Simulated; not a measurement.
# BeH3: one candidate structure, part 2 of 3

Aim: relax BeH3 from this start, random cell with space group Pm (No. 6), and see where it ends.

DFT PBE, scalar-relativistic, plane waves, PAW.

## 3. Full relaxation

The input, input.yaml:

```yaml
crystal:
  lattice:
    - [2.1189853279, 0.0, 0.0]
    - [0.0, 2.4999001005, 0.0]
    - [-0.4690673106, 0.0, 8.0370294745]
  atoms:
    - { symbol: Be, position: [0.0716448076, 0.5, 0.0924022557] }
    - { symbol: H, position: [0.5987571817, 0.5, 0.214471746] }
    - { symbol: H, position: [0.1647990053, 0.148179988, 0.5953949382] }
    - { symbol: H, position: [0.1647990053, 0.851820012, 0.5953949382] }
basis:
  ecutwfc: 420
kpoints:
  mp_grid: { grid: [22, 18, 6] }
hamiltonian:
  xc: pbe
scf:
  occupations: { method: gaussian, width: 0.1 }
output:
  forces: true
  stress: true
  eigenvalues: true
relax:
  adjacent_minimum: "off"
  f_tol: 0.01
  max_steps: 80
  cell: { stress_tol: 0.05 }
```

Launch:

```
$ dft run input.yaml --threads 1 --pin off --max-ram 2560MiB --backend cpu --events-out ev --progress --plain --runs-dir out
```

Log:

```text
Warning: RAYON_NUM_THREADS=1 ignored (pool sized by the plan → 1); use --threads N
[... 9 set-up lines as earlier in the session ...]
Crystal: 4 atoms, lattice volume = 42.574 Å³
Basis set: ecut = 420 eV, 847 PW (Γ), exchange–correlation on 30×36×108 points (8 copies of the dense FFT grid, shifted against one another)
Bands: 7, of which v1, the nominal top of the filled ones, is band 3 counted from 1 (2 counted from 0)
[... 1 set-up line as earlier in the session ...]
Space group: Pm (ITA 6), of the structure as read, at distance tolerance 3.5e-5 Å
k-points: 680 of 2376 (time reversal used)
[... 8 set-up lines as earlier in the session ...]
SCF iter   1: F=—  HF=-139.096414 eV  |F-HF|=—  |Δ(HF+E_count)|=         —  Δρ=4.63e-3  dr2=9.41e-3  ethr=1.77e-3  ⟨swp⟩=5.2  Hψ=41608  notcnv=0
preconditioner: auto → none  [insulator: Δε(μ)=0.151 eV  Ē_g=11.624 eV  σ=0.100 eV  W_gap=0.66  n_scr=4 (ndim 8)  ℏωp=12.7 eV  f_vac=0.007  D(μ)=0.23/eV (n_scr^D=2)  ε∞_Penn≈2.2]
SCF iter   2: F=—  HF=-139.095483 eV  |F-HF|=—  |Δ(HF+E_count)|=   9.31e-4  Δρ=1.83e-3  dr2=1.47e-3  ethr=1.88e-4  ⟨swp⟩=1.0  Hψ=10200  notcnv=0
SCF iter   3: F=—  HF=-139.095870 eV  |F-HF|=—  |Δ(HF+E_count)|=   3.87e-4  Δρ=3.28e-4  dr2=6.64e-5  ethr=2.94e-5  ⟨swp⟩=2.0  Hψ=6173  notcnv=0
SCF iter   4: F=—  HF=-139.095869 eV  |F-HF|=—  |Δ(HF+E_count)|=   1.01e-6  Δρ=1.16e-4  dr2=9.95e-6  ethr=1.33e-6  ⟨swp⟩=2.2  Hψ=5916  notcnv=0
SCF iter   5: F=—  HF=-139.095871 eV  |F-HF|=—  |Δ(HF+E_count)|=   2.19e-6  Δρ=4.50e-5  dr2=8.89e-7  ethr=1.99e-7  ⟨swp⟩=2.0  Hψ=5537  notcnv=0  defer=2
SCF iter   6: F=-139.095872 eV  HF=-139.095872 eV  |F-HF|=7.76e-8  |Δ(HF+E_count)|=   6.89e-7  Δρ=1.25e-5  dr2=4.29e-8  ethr=2.00e-9  ⟨swp⟩=6.0  Hψ=24830  notcnv=0
SCF 1 converged in 6 iterations: F = -139.095872 eV  dr2 = 4.29e-8
relax step   1: F+E_penalty+E_count = -139.09587180 eV  Δ(F+E_penalty+E_count) = +0.000e0 eV  max|allowed force component| = 2.231e-2 eV/Å  Δτ_max = 0.0000 Å  P = -0.004 GPa  Ω = 42.574 Å³  (6 SCF iters, dr2 threshold 1.00e-7 eV, accepted)
Crystal: 4 atoms, lattice volume = 42.808 Å³
Basis set: ecut = 420 eV, 855 PW (Γ), exchange–correlation on 30×36×108 points (8 copies of the dense FFT grid, shifted against one another)
[... 2 set-up lines as earlier in the session ...]
iter 1 solved again at ethr=1.44e-6 eV; its pass at ethr=3.10e-3 eV (dr2=7.20e-5 eV) is discarded
SCF iter   1: F=—  HF=-139.095955 eV  |F-HF|=—  |Δ(HF+E_count)|=         —  Δρ=4.42e-4  dr2=7.18e-5  ethr=1.44e-6  ⟨swp⟩=2.3  Hψ=43575  notcnv=0
preconditioner: auto → LDOS  [insulator: Δε(μ)=0.143 eV  Ē_g=11.597 eV  σ=0.100 eV  W_gap=0.64  n_scr=4 (ndim 8)  ℏωp=12.7 eV  f_vac=0.016  D(μ)=0.23/eV (n_scr^D=2)  ε∞_Penn≈2.2  β→1.0]
SCF iter   2: F=—  HF=-139.095948 eV  |F-HF|=—  |Δ(HF+E_count)|=   7.70e-6  Δρ=9.88e-5  dr2=5.77e-6  ethr=1.44e-6  ⟨swp⟩=2.6  Hψ=6464  notcnv=0
SCF iter   3: F=—  HF=-139.095946 eV  |F-HF|=—  |Δ(HF+E_count)|=   1.40e-6  Δρ=1.73e-5  dr2=3.00e-7  ethr=1.15e-7  ⟨swp⟩=2.3  Hψ=6118  notcnv=0
SCF iter   4: F=-139.095946 eV  HF=-139.095946 eV  |F-HF|=1.54e-9  |Δ(HF+E_count)|=   2.64e-8  Δρ=3.33e-6  dr2=8.72e-9  ethr=5.56e-9  ⟨swp⟩=5.0  Hψ=23783  notcnv=0
SCF 2 converged in 4 iterations: F = -139.095946 eV  dr2 = 8.72e-9
relax step   2: F+E_penalty+E_count = -139.09594623 eV  Δ(F+E_penalty+E_count) = -7.444e-5 eV  max|allowed force component| = 1.553e-2 eV/Å  Δτ_max = 0.0033 Å  P = +0.012 GPa  Ω = 42.808 Å³  energy of the carried Pulay correction = -2.413e-4 eV  (4 SCF iters, dr2 threshold 2.78e-7 eV, accepted)
Crystal: 4 atoms, lattice volume = 43.004 Å³
Basis set: ecut = 420 eV, 859 PW (Γ), exchange–correlation on 30×36×108 points (8 copies of the dense FFT grid, shifted against one another)
iter 1 solved again at ethr=1.17e-6 eV; its pass at ethr=3.10e-3 eV (dr2=5.84e-5 eV) is discarded
SCF iter   1: F=—  HF=-139.095897 eV  |F-HF|=—  |Δ(HF+E_count)|=         —  Δρ=3.69e-4  dr2=5.72e-5  ethr=1.17e-6  ⟨swp⟩=2.3  Hψ=43574  notcnv=0
preconditioner: auto → LDOS  [insulator: Δε(μ)=0.139 eV  Ē_g=11.593 eV  σ=0.100 eV  W_gap=0.63  n_scr=4 (ndim 8)  ℏωp=12.7 eV  f_vac=0.020  D(μ)=0.23/eV (n_scr^D=2)  ε∞_Penn≈2.2  β→1.0]
SCF iter   2: F=—  HF=-139.095897 eV  |F-HF|=—  |Δ(HF+E_count)|=   2.07e-7  Δρ=9.02e-5  dr2=4.28e-6  ethr=1.14e-6  ⟨swp⟩=2.4  Hψ=6223  notcnv=0
SCF iter   3: F=—  HF=-139.095896 eV  |F-HF|=—  |Δ(HF+E_count)|=   1.02e-6  Δρ=1.51e-5  dr2=2.32e-7  ethr=8.55e-8  ⟨swp⟩=2.4  Hψ=6183  notcnv=0
SCF iter   4: F=-139.095896 eV  HF=-139.095896 eV  |F-HF|=2.67e-9  |Δ(HF+E_count)|=   1.75e-8  Δρ=3.12e-6  dr2=8.28e-9  ethr=3.08e-10  ⟨swp⟩=5.5  Hψ=24200  notcnv=0
SCF 3 converged in 4 iterations: F = -139.095896 eV  dr2 = 8.28e-9
relax step   3: F+E_penalty+E_count = -139.09589567 eV  Δ(F+E_penalty+E_count) = +5.057e-5 eV  max|allowed force component| = 9.511e-4 eV/Å  Δτ_max = 0.0043 Å  P = +0.042 GPa  Ω = 43.004 Å³  energy of the carried Pulay correction = -4.430e-4 eV  (4 SCF iters, dr2 threshold 1.54e-8 eV, accepted)
Crystal: 4 atoms, lattice volume = 43.622 Å³
Basis set: ecut = 420 eV, 867 PW (Γ), exchange–correlation on 30×36×108 points (8 copies of the dense FFT grid, shifted against one another)
iter 1 solved again at ethr=1.21e-5 eV; its pass at ethr=3.10e-3 eV (dr2=6.07e-4 eV) is discarded
SCF iter   1: F=—  HF=-139.095598 eV  |F-HF|=—  |Δ(HF+E_count)|=         —  Δρ=1.09e-3  dr2=5.83e-4  ethr=1.21e-5  ⟨swp⟩=1.9  Hψ=45398  notcnv=0
preconditioner: auto → LDOS  [insulator: Δε(μ)=0.144 eV  Ē_g=11.566 eV  σ=0.100 eV  W_gap=0.64  n_scr=4 (ndim 8)  ℏωp=12.6 eV  f_vac=0.051  D(μ)=0.23/eV (n_scr^D=2)  ε∞_Penn≈2.2  β→1.0]
SCF iter   2: F=—  HF=-139.095543 eV  |F-HF|=—  |Δ(HF+E_count)|=   5.55e-5  Δρ=2.76e-4  dr2=2.54e-5  ethr=1.17e-5  ⟨swp⟩=2.6  Hψ=6379  notcnv=0
SCF iter   3: F=—  HF=-139.095551 eV  |F-HF|=—  |Δ(HF+E_count)|=   7.99e-6  Δρ=2.93e-5  dr2=5.86e-7  ethr=5.09e-7  ⟨swp⟩=2.4  Hψ=6088  notcnv=0
SCF iter   4: F=—  HF=-139.095551 eV  |F-HF|=—  |Δ(HF+E_count)|=   9.46e-8  Δρ=6.49e-6  dr2=6.00e-8  ethr=7.11e-10  ⟨swp⟩=5.6  Hψ=24681  notcnv=0
SCF iter   5: F=-139.095551 eV  HF=-139.095551 eV  |F-HF|=1.73e-9  |Δ(HF+E_count)|=   1.10e-8  Δρ=1.40e-6  dr2=8.44e-10  ethr=7.11e-10  ⟨swp⟩=3.9  Hψ=11589  notcnv=0
SCF 4 converged in 5 iterations: F = -139.095551 eV  dr2 = 8.44e-10
relax step   4: F+E_penalty+E_count = -139.09555071 eV  Δ(F+E_penalty+E_count) = +3.450e-4 eV  max|allowed force component| = 2.485e-2 eV/Å  Δτ_max = 0.0101 Å  P = +0.072 GPa  Ω = 43.622 Å³  energy of the carried Pulay correction = -1.072e-3 eV  (5 SCF iters, dr2 threshold 3.56e-8 eV, accepted)
Crystal: 4 atoms, lattice volume = 44.011 Å³
Basis set: ecut = 420 eV, 877 PW (Γ), exchange–correlation on 30×36×108 points (8 copies of the dense FFT grid, shifted against one another)
iter 1 solved again at ethr=6.31e-6 eV; its pass at ethr=3.10e-3 eV (dr2=3.15e-4 eV) is discarded
SCF iter   1: F=—  HF=-139.095318 eV  |F-HF|=—  |Δ(HF+E_count)|=         —  Δρ=7.77e-4  dr2=3.02e-4  ethr=6.31e-6  ⟨swp⟩=2.6  Hψ=44250  notcnv=0
preconditioner: auto → LDOS  [insulator: Δε(μ)=0.147 eV  Ē_g=11.551 eV  σ=0.100 eV  W_gap=0.64  n_scr=4 (ndim 8)  ℏωp=12.5 eV  f_vac=0.056  D(μ)=0.23/eV (n_scr^D=2)  ε∞_Penn≈2.2  β→1.0]
SCF iter   2: F=—  HF=-139.095269 eV  |F-HF|=—  |Δ(HF+E_count)|=   4.88e-5  Δρ=1.83e-4  dr2=1.31e-5  ethr=6.04e-6  ⟨swp⟩=2.3  Hψ=6465  notcnv=0
SCF iter   3: F=—  HF=-139.095282 eV  |F-HF|=—  |Δ(HF+E_count)|=   1.34e-5  Δρ=2.20e-5  dr2=5.33e-7  ethr=2.63e-7  ⟨swp⟩=2.4  Hψ=6198  notcnv=0
SCF iter   4: F=-139.095282 eV  HF=-139.095282 eV  |F-HF|=1.88e-8  |Δ(HF+E_count)|=   6.22e-8  Δρ=5.83e-6  dr2=3.37e-8  ethr=1.08e-9  ⟨swp⟩=5.3  Hψ=24545  notcnv=0
SCF 5 converged in 4 iterations: F = -139.095282 eV  dr2 = 3.37e-8
relax step   5: F+E_penalty+E_count = -139.09528231 eV  Δ(F+E_penalty+E_count) = +2.684e-4 eV  max|allowed force component| = 1.893e-2 eV/Å  Δτ_max = 0.0049 Å  P = +0.046 GPa  Ω = 44.011 Å³  energy of the carried Pulay correction = -1.463e-3 eV  (4 SCF iters, dr2 threshold 5.38e-8 eV, accepted)
Crystal: 4 atoms, lattice volume = 44.200 Å³
Basis set: ecut = 420 eV, 881 PW (Γ), exchange–correlation on 30×36×108 points (8 copies of the dense FFT grid, shifted against one another)
iter 1 solved again at ethr=2.44e-6 eV; its pass at ethr=3.10e-3 eV (dr2=1.22e-4 eV) is discarded
SCF iter   1: F=—  HF=-139.095142 eV  |F-HF|=—  |Δ(HF+E_count)|=         —  Δρ=5.23e-4  dr2=1.22e-4  ethr=2.44e-6  ⟨swp⟩=2.0  Hψ=43164  notcnv=0
preconditioner: auto → LDOS  [insulator: Δε(μ)=0.150 eV  Ē_g=11.542 eV  σ=0.100 eV  W_gap=0.65  n_scr=4 (ndim 8)  ℏωp=12.5 eV  f_vac=0.056  D(μ)=0.23/eV (n_scr^D=2)  ε∞_Penn≈2.2  β→1.0]
SCF iter   2: F=—  HF=-139.095118 eV  |F-HF|=—  |Δ(HF+E_count)|=   2.37e-5  Δρ=1.09e-4  dr2=7.97e-6  ethr=2.43e-6  ⟨swp⟩=2.2  Hψ=6472  notcnv=0
SCF iter   3: F=—  HF=-139.095136 eV  |F-HF|=—  |Δ(HF+E_count)|=   1.77e-5  Δρ=2.11e-5  dr2=5.44e-7  ethr=1.59e-7  ⟨swp⟩=2.3  Hψ=6141  notcnv=0
SCF iter   4: F=-139.095135 eV  HF=-139.095135 eV  |F-HF|=2.25e-9  |Δ(HF+E_count)|=   1.23e-7  Δρ=3.57e-6  dr2=7.83e-9  ethr=4.48e-10  ⟨swp⟩=3.1  Hψ=16093  notcnv=0
SCF 6 converged in 4 iterations: F = -139.095135 eV  dr2 = 7.83e-9
relax step   6: F+E_penalty+E_count = -139.09513545 eV  Δ(F+E_penalty+E_count) = +1.469e-4 eV  max|allowed force component| = 3.123e-3 eV/Å  Δτ_max = 0.0027 Å  P = +0.006 GPa  Ω = 44.200 Å³  energy of the carried Pulay correction = -1.652e-3 eV  (4 SCF iters, dr2 threshold 2.24e-8 eV, accepted)
Basis set: ecut = 420 eV, 881 PW (Γ), exchange–correlation on 30×36×120 points (8 copies of the dense FFT grid, shifted against one another)
Initial wavefunctions: pseudopotential atomic-orbital guess (no wavefunctions were taken with the density)
iter 1 solved again at ethr=1.58e-6 eV; its pass at ethr=3.10e-3 eV (dr2=7.88e-5 eV) is discarded
SCF iter   1: F=—  HF=-139.095602 eV  |F-HF|=—  |Δ(HF+E_count)|=         —  Δρ=2.70e-4  dr2=1.63e-6  ethr=1.58e-6  ⟨swp⟩=2.0  Hψ=53895  notcnv=0
preconditioner: auto → LDOS  [insulator: Δε(μ)=0.147 eV  Ē_g=11.545 eV  σ=0.100 eV  W_gap=0.64  n_scr=4 (ndim 8)  ℏωp=12.5 eV  f_vac=0.051  D(μ)=0.23/eV (n_scr^D=2)  ε∞_Penn≈2.2  β→1.0]
SCF iter   2: F=—  HF=-139.097101 eV  |F-HF|=—  |Δ(HF+E_count)|=   1.50e-3  Δρ=1.12e-5  dr2=1.03e-7  ethr=3.26e-8  ⟨swp⟩=2.0  Hψ=6490  notcnv=0
SCF iter   3: F=—  HF=-139.097101 eV  |F-HF|=—  |Δ(HF+E_count)|=   1.18e-7  Δρ=3.46e-6  dr2=1.38e-8  ethr=2.06e-9  ⟨swp⟩=2.3  Hψ=6089  notcnv=0
SCF iter   4: F=—  HF=-139.097101 eV  |F-HF|=—  |Δ(HF+E_count)|=   3.21e-9  Δρ=6.16e-7  dr2=1.26e-10  ethr=2.76e-10  ⟨swp⟩=2.2  Hψ=6215  notcnv=0
SCF iter   5: F=-139.097101 eV  HF=-139.097101 eV  |F-HF|=4.47e-11  |Δ(HF+E_count)|=  4.77e-10  Δρ=1.38e-7  dr2=8.19e-12  ethr=1.00e-12  ⟨swp⟩=4.2  Hψ=12364  notcnv=0
SCF 7 converged in 5 iterations: F = -139.097101 eV  dr2 = 8.19e-12
relax step   7: F+E_penalty+E_count = -139.09710084 eV  Δ(F+E_penalty+E_count) = -1.965e-3 eV  max|allowed force component| = 3.114e-3 eV/Å  Δτ_max = 0.0000 Å  P = +0.038 GPa  Ω = 44.200 Å³  stress off target by 7.74e-2 GPa  SCF on the basis re-selected at this cell (its energy is not comparable with the rows above)  (5 SCF iters)
basis re-selected at this cell: Δ(F+E_penalty+E_count) = -1.965e-3 eV, ΔP = +0.032 GPa vs the last step (what re-selecting the basis moved, of the pressure what is left beyond the Pulay correction that the steps carried, after the strain that the cell walked since its last selection, with what the two solves' SCF thresholds leave and, on support functions, any second-order correction that the steps lacked; it is no measure of the basis error at this ecutwfc). The dense FFT grid was sized anew with the basis: this SCF ran on 15×18×60 points, the steps before it on 15×18×54, so part of this shift can come from that change (see relax.cell in the input reference). This SCF's stress stands 7.74e-2 GPa from its target on what of the cell is left free (relax.cell.stress_tol is 5.00e-2 GPa) and its largest allowed force component is 3.11e-3 eV/Å (relax.f_tol is 1.00e-2 eV/Å): not within both, so this SCF does not close the relaxation
Crystal: 4 atoms, lattice volume = 44.868 Å³
Basis set: ecut = 420 eV, 893 PW (Γ), exchange–correlation on 30×36×120 points (8 copies of the dense FFT grid, shifted against one another)
iter 1 solved again at ethr=2.21e-5 eV; its pass at ethr=3.10e-3 eV (dr2=1.10e-3 eV) is discarded
SCF iter   1: F=—  HF=-139.096869 eV  |F-HF|=—  |Δ(HF+E_count)|=         —  Δρ=1.55e-3  dr2=1.08e-3  ethr=2.21e-5  ⟨swp⟩=1.6  Hψ=45226  notcnv=0
preconditioner: auto → LDOS  [insulator: Δε(μ)=0.163 eV  Ē_g=11.505 eV  σ=0.100 eV  W_gap=0.69  n_scr=4 (ndim 8)  ℏωp=12.4 eV  f_vac=0.099  D(μ)=0.23/eV (n_scr^D=2)  ε∞_Penn≈2.2  β→1.0]
SCF iter   2: F=—  HF=-139.096678 eV  |F-HF|=—  |Δ(HF+E_count)|=   1.91e-4  Δρ=3.34e-4  dr2=7.11e-5  ethr=2.15e-5  ⟨swp⟩=2.1  Hψ=6465  notcnv=0
SCF iter   3: F=—  HF=-139.096620 eV  |F-HF|=—  |Δ(HF+E_count)|=   5.76e-5  Δρ=6.36e-5  dr2=5.52e-6  ethr=1.42e-6  ⟨swp⟩=2.2  Hψ=6031  notcnv=0
SCF iter   4: F=—  HF=-139.096619 eV  |F-HF|=—  |Δ(HF+E_count)|=   1.39e-6  Δρ=1.18e-5  dr2=7.95e-8  ethr=1.10e-7  ⟨swp⟩=1.8  Hψ=5966  notcnv=0
SCF iter   5: F=-139.096619 eV  HF=-139.096619 eV  |F-HF|=1.54e-9  |Δ(HF+E_count)|=   1.65e-8  Δρ=1.92e-6  dr2=2.02e-9  ethr=3.00e-10  ⟨swp⟩=4.7  Hψ=19507  notcnv=0
SCF 8 converged in 5 iterations: F = -139.096619 eV  dr2 = 2.02e-9
relax step   8: F+E_penalty+E_count = -139.09661904 eV  Δ(F+E_penalty+E_count) = +4.818e-4 eV  max|allowed force component| = 7.702e-4 eV/Å  Δτ_max = 0.0109 Å  P = +0.013 GPa  Ω = 44.868 Å³  energy of the carried Pulay correction = -6.687e-4 eV  (5 SCF iters, dr2 threshold 1.50e-8 eV, accepted)
Crystal: 4 atoms, lattice volume = 45.215 Å³
Basis set: ecut = 420 eV, 905 PW (Γ), exchange–correlation on 30×36×120 points (8 copies of the dense FFT grid, shifted against one another)
iter 1 solved again at ethr=5.32e-6 eV; its pass at ethr=3.10e-3 eV (dr2=2.66e-4 eV) is discarded
SCF iter   1: F=—  HF=-139.096385 eV  |F-HF|=—  |Δ(HF+E_count)|=         —  Δρ=7.50e-4  dr2=2.58e-4  ethr=5.32e-6  ⟨swp⟩=2.3  Hψ=43713  notcnv=0
preconditioner: auto → LDOS  [insulator: Δε(μ)=0.158 eV  Ē_g=11.497 eV  σ=0.100 eV  W_gap=0.67  n_scr=4 (ndim 8)  ℏωp=12.3 eV  f_vac=0.097  D(μ)=0.23/eV (n_scr^D=2)  ε∞_Penn≈2.2  β→1.0]
SCF iter   2: F=—  HF=-139.096340 eV  |F-HF|=—  |Δ(HF+E_count)|=   4.48e-5  Δρ=1.62e-4  dr2=1.51e-5  ethr=5.15e-6  ⟨swp⟩=2.1  Hψ=6437  notcnv=0
SCF iter   3: F=—  HF=-139.096292 eV  |F-HF|=—  |Δ(HF+E_count)|=   4.82e-5  Δρ=2.88e-5  dr2=1.12e-6  ethr=3.01e-7  ⟨swp⟩=2.3  Hψ=6024  notcnv=0
SCF iter   4: F=—  HF=-139.096292 eV  |F-HF|=—  |Δ(HF+E_count)|=   2.81e-7  Δρ=5.91e-6  dr2=2.04e-8  ethr=2.24e-8  ⟨swp⟩=1.9  Hψ=5987  notcnv=0
SCF iter   5: F=—  HF=-139.096292 eV  |F-HF|=—  |Δ(HF+E_count)|=   4.34e-9  Δρ=9.82e-7  dr2=4.83e-10  ethr=4.09e-10  ⟨swp⟩=2.2  Hψ=6355  notcnv=0
SCF iter   6: F=-139.096292 eV  HF=-139.096292 eV  |F-HF|=7.11e-12  |Δ(HF+E_count)|=  5.38e-10  Δρ=1.11e-7  dr2=8.24e-12  ethr=1.00e-12  ⟨swp⟩=4.6  Hψ=12491  notcnv=0
SCF 9 converged in 6 iterations: F = -139.096292 eV  dr2 = 8.24e-12
relax step   9: F+E_penalty+E_count = -139.09629175 eV  Δ(F+E_penalty+E_count) = +3.273e-4 eV  max|allowed force component| = 8.700e-4 eV/Å  Δτ_max = 0.0054 Å  P = +0.004 GPa  Ω = 45.215 Å³  energy of the carried Pulay correction = -1.021e-3 eV  (6 SCF iters, accepted)
iter 1 solved again at ethr=1.72e-6 eV; its pass at ethr=3.10e-3 eV (dr2=8.62e-5 eV) is discarded
SCF iter   1: F=—  HF=-139.096535 eV  |F-HF|=—  |Δ(HF+E_count)|=         —  Δρ=1.81e-4  dr2=6.60e-7  ethr=1.72e-6  ⟨swp⟩=2.0  Hψ=54045  notcnv=0
preconditioner: auto → LDOS  [insulator: Δε(μ)=0.152 eV  Ē_g=11.502 eV  σ=0.100 eV  W_gap=0.65  n_scr=4 (ndim 8)  ℏωp=12.3 eV  f_vac=0.084  D(μ)=0.23/eV (n_scr^D=2)  ε∞_Penn≈2.2  β→1.0]
SCF iter   2: F=—  HF=-139.097388 eV  |F-HF|=—  |Δ(HF+E_count)|=   8.54e-4  Δρ=7.83e-6  dr2=5.42e-8  ethr=1.32e-8  ⟨swp⟩=2.0  Hψ=6496  notcnv=0
SCF iter   3: F=—  HF=-139.097388 eV  |F-HF|=—  |Δ(HF+E_count)|=   4.52e-8  Δρ=2.28e-6  dr2=4.69e-9  ethr=1.08e-9  ⟨swp⟩=2.5  Hψ=6378  notcnv=0
SCF iter   4: F=—  HF=-139.097388 eV  |F-HF|=—  |Δ(HF+E_count)|=   7.11e-9  Δρ=4.12e-7  dr2=1.82e-10  ethr=9.38e-11  ⟨swp⟩=2.4  Hψ=6418  notcnv=0
SCF iter   5: F=-139.097388 eV  HF=-139.097388 eV  |F-HF|=2.17e-11  |Δ(HF+E_count)|=  9.47e-11  Δρ=1.20e-7  dr2=6.91e-12  ethr=1.00e-12  ⟨swp⟩=4.1  Hψ=12094  notcnv=0
SCF 10 converged in 5 iterations: F = -139.097388 eV  dr2 = 6.91e-12
relax step  10: F+E_penalty+E_count = -139.09738834 eV  Δ(F+E_penalty+E_count) = -1.097e-3 eV  max|allowed force component| = 9.664e-4 eV/Å  Δτ_max = 0.0000 Å  P = +0.012 GPa  Ω = 45.215 Å³  stress off target by 3.14e-2 GPa  SCF on the basis re-selected at this cell (its energy is not comparable with the rows above)  (5 SCF iters)
basis re-selected at this cell: Δ(F+E_penalty+E_count) = -1.097e-3 eV, ΔP = +0.009 GPa vs the last step (what re-selecting the basis moved, of the pressure what is left beyond the Pulay correction that the steps carried, after the strain that the cell walked since its last selection, with what the two solves' SCF thresholds leave and, on support functions, any second-order correction that the steps lacked; it is no measure of the basis error at this ecutwfc). This SCF's stress stands 3.14e-2 GPa from its target on what of the cell is left free (relax.cell.stress_tol is 5.00e-2 GPa) and its largest allowed force component is 9.66e-4 eV/Å (relax.f_tol is 1.00e-2 eV/Å): within both
SCF converged after 5 iterations
Free energy (F): -139.097388 eV
Harris-Foulkes:  -139.097388 eV  (|F-HF|=2.17e-11)
Internal energy: -139.096249 eV  (E = F + TS)
E sigma→0 (E₀):  -139.096819 eV
Entropy (-TS):   -0.001139 eV (-0.285 meV/atom)
Fermi energy:    -1.198897 eV
--- Per-component energies (eV) ---
  E_band       = -30.228210
  E_kinetic    = 59.752910
  E_local      = -103.042742  (includes V_loc(G=0)·N_el)
  E_nonlocal   = 9.527266
  E_hartree    = 30.178053
  E_xc         = -45.074676
  E_vxc        = -53.315129  (∫ρ·V_xc dr)
  E_paw        = -61.213216  (= ΣΔE_a)
  E_vpaw       = -3.502687  (= ΣTr[D̂ρ^β])
  E_aug_tail   = -0.003943  (compensation charges beyond the density's cutoff)
  E_ewald      = -29.219900
  E_smearing   = -0.001139  (= −TS)
  E_closure    = 0.000000  (closes the sum)
  Σ components = -139.097388   (vs F -139.097388, Δ=0.00e0)
--- Forces (eV/Å), atoms counted from 1 ---
  atom   1  Be    -0.00001230     0.00000000    -0.00089641
  atom   2  H      0.00006425    -0.00000000     0.00093115
  atom   3  H     -0.00002516    -0.00096639    -0.00001719
  atom   4  H     -0.00002516     0.00096639    -0.00001719
  max |Σ_I F_I| component: 1.64e-6 eV/Å
--- Stress (GPa, compression-positive) ---
        0.009470      -0.000000       0.001154
       -0.000000      -0.003739       0.000000
        0.001154       0.000000       0.031298
  P = ⅓ Tr σ = 0.0123 GPa (0.123 kbar)
--- Band table (eV; the first three rows and the last of 680) ---
  k-point 0: bands = ["-9.9849", "-9.4741", "-3.8848", "3.4987", "3.8236", "8.7676", "11.0303"]
  k-point 1: bands = ["-9.9814", "-9.4791", "-3.8737", "2.9378", "4.5762", "8.7676", "10.0702"]
  k-point 2: bands = ["-9.9742", "-9.4890", "-3.8512", "2.4902", "5.5569", "8.7677", "8.8095"]
  k-point 679: bands = ["-4.0956", "-3.6649", "2.9671", "6.2060", "6.6304", "6.8714", "7.1607"]
--- Relaxed structure (8 steps of the walk, 8 accepted, 2 SCFs on fresh bases) ---
  F+E_penalty+E_count = -139.09738834 eV   max|allowed force component| = 9.664e-4 eV/Å   (the final SCF, on the basis selected at the relaxed cell)
  cell:  # Å, volume = 45.2155 Å³
    - [2.1160791325293986, 3.8359153070324276e-19, 0.001727542674736955]
    - [4.525470249982024e-19, 2.50883800058604, 3.3144948495189e-17]
    - [-0.4618716436734175, 1.0647411587264847e-16, 8.516546263068664]
  atoms:
    - { symbol: Be, position: [0.07797730950279404, 0.49999999999999994, 0.09561684606871218] }
    - { symbol: H, position: [0.6026881439544512, 0.49999999999999994, 0.21057289036241675] }
    - { symbol: H, position: [0.15966727322137722, 0.14762885982722415, 0.5957370708344356] }
    - { symbol: H, position: [0.15966727322137722, 0.852371140172776, 0.5957370708344356] }
```

It took 1.8 min on 1 thread of Intel Xeon 6975P-C (Granite Rapids), shared host; peak memory 0.68 GiB.

Step by step:

| step | E - E(step 1) (eV/cell) | largest force component (eV/Å) | pressure (GPa) | volume (Å³) |
| --- | --- | --- | --- | --- |
| 1 | 0.0000 | 0.0223 | 0.00 | 42.57 |
| 2 | -0.0001 | 0.0155 | 0.01 | 42.81 |
| 3 | 0.0000 | 0.0010 | 0.04 | 43.00 |
| 4 | 0.0003 | 0.0249 | 0.07 | 43.62 |
| 5 | 0.0006 | 0.0189 | 0.05 | 44.01 |
| 6 | 0.0007 | 0.0031 | 0.01 | 44.20 |
| 7 | -0.0012 | 0.0031 | 0.04 | 44.20 |
| 8 | -0.0007 | 0.0008 | 0.01 | 44.87 |
| 9 | -0.0004 | 0.0009 | 0.00 | 45.22 |
| 10 | -0.0015 | 0.0010 | 0.01 | 45.22 |

Step 1 is the start. Steps 7, 10 each repeat the geometry before them on a plane-wave basis chosen anew, so the energy can jump there without any move.

|  | before | after | change |
| --- | --- | --- | --- |
| a (Å) | 2.119 | 2.116 | -0.1 % |
| b (Å) | 2.500 | 2.509 | +0.4 % |
| c (Å) | 8.051 | 8.529 | +5.9 % |
| β (°) | 93.34 | 93.06 | -0.3 % |
| volume (Å³/atom) | 10.64 | 11.30 | +6.2 % |
| shortest distance (Å) | 0.741 | 0.741 | 0.0 % |
| space group (0.01 Å) | Pm | Pm | same |

Forces and stress were held to the start's 2 operations: a distortion of lower symmetry was not tested.

(Part 2 of 3 ends here.)
